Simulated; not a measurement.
**CaHg: how the settings move a relaxation**

How sensitive is a relaxation of CaHg to its settings? A reference run comes first, then one run with altered input.

Program: an electronic-structure code. Level of theory: reference: DFT, r2SCAN, PAW with the program's default frozen-core files, scalar-relativistic; relaxation of cell and atoms. These are calculated values, not measurements.

### Step 1. The starting structure

It takes space group Pm-3m (No. 221, cubic). The conventional cell has a = 3.755 Å, b = 3.755 Å, c = 3.755 Å, α = 90.00°, β = 90.00°, γ = 90.00°. Around Ca (site symmetry m-3m) lie 8 Hg at 3.25 Å. Hg (site symmetry m-3m) has 8 Ca at 3.25 Å in its first shell of neighbours.

Structure file:

```
Ca Hg
1.0
     3.75465    0.00000    0.00000
     0.00000    3.75465    0.00000
     0.00000    0.00000    3.75465
Ca Hg
1 1
Cartesian
  0.0000 0.0000 0.0000
  1.8773 1.8773 1.8773
```

### Step 2. Baseline

input.yaml reads:

```yaml
crystal:
  lattice:
    - [3.75465468, 0.0, 0.0]
    - [0.0, 3.75465468, 0.0]
    - [0.0, 0.0, 3.75465468]
  atoms:
    - { symbol: Ca, position: [0.0, 0.0, 0.0] }
    - { symbol: Hg, position: [0.5, 0.5, 0.5] }
kpoints:
  mp_grid: { grid: [12, 12, 12] }
scf:
  occupations: { method: fermi_dirac, width: 0.08 }
hamiltonian:
  xc: r2scan
  pseudopotentials: { kind: paw }
relax:
  f_tol: 0.002
  max_steps: 80
  cell: { p_target: 30 }
output:
  forces: true
  stress: true
```

Run with:

```
> dft run input.yaml --threads 1 --pin off --max-ram 2560MiB --backend cpu --events-out ev --progress --plain --runs-dir out
```

### Step 3. Changed: mp_grid.shift [0.5, 0.5, 0.5], mixing.algorithm anderson, mixing.beta 0.5, ecutwfc 22.0 Ry

input.yaml: that of step 2 with these lines changed.

```diff
@@ -9,5 +9,6 @@
 kpoints:
-  mp_grid: { grid: [12, 12, 12] }
+  mp_grid: { grid: [12, 12, 12], shift: [0.5, 0.5, 0.5] }
 scf:
   occupations: { method: fermi_dirac, width: 0.08 }
+  mixing: { algorithm: anderson, beta: 0.5 }
 hamiltonian:
@@ -22 +23,3 @@
   stress: true
+basis:
+  ecutwfc: "22.0 Ry"
```

What does the calculation give? Wanted: for each run, ending; energy change; pressure; gap; force.

The runs gave:

| run | ending | energy change | pressure (GPa) | gap (eV) | force (eV/Å) | cycles | time |
| --- | --- | --- | --- | --- | --- | --- | --- |
| reference | converged | 0 | 30.0 | 0.00 | 0.00 | 38 | 49 s |
| 1: mp_grid.shift [0.5, 0.5, 0.5], mixing.algorithm anderson, mixing.beta 0.5, ecutwfc 22.0 Ry | converged | +88.4 meV/atom | 30.0 | 0.00 | 0.00 | 92 | 32 s |

What this shows: Changing the k-point mesh, mixing and cutoff moves the energy by +88.4 meV/atom, and the final volume goes from 38.03 to 38.13 Å³. Mixing only sets the path, so the shift comes from the other change. More than one kind of setting changed, and this run alone doesn't tell their shares apart. The log warns that the cutoff is under what these potentials recommend, so the shift holds truncation error. Cost: 92 SCF cycles against 38, 32 s against 49 s. Run 1 ran under the cutoff that the potentials recommend, as the log warns, so basis error is mixed into its values.

Hardware for the timed runs behind this: one thread of Arm Neoverse V2. The hosts were shared with other jobs. The program was a development build.
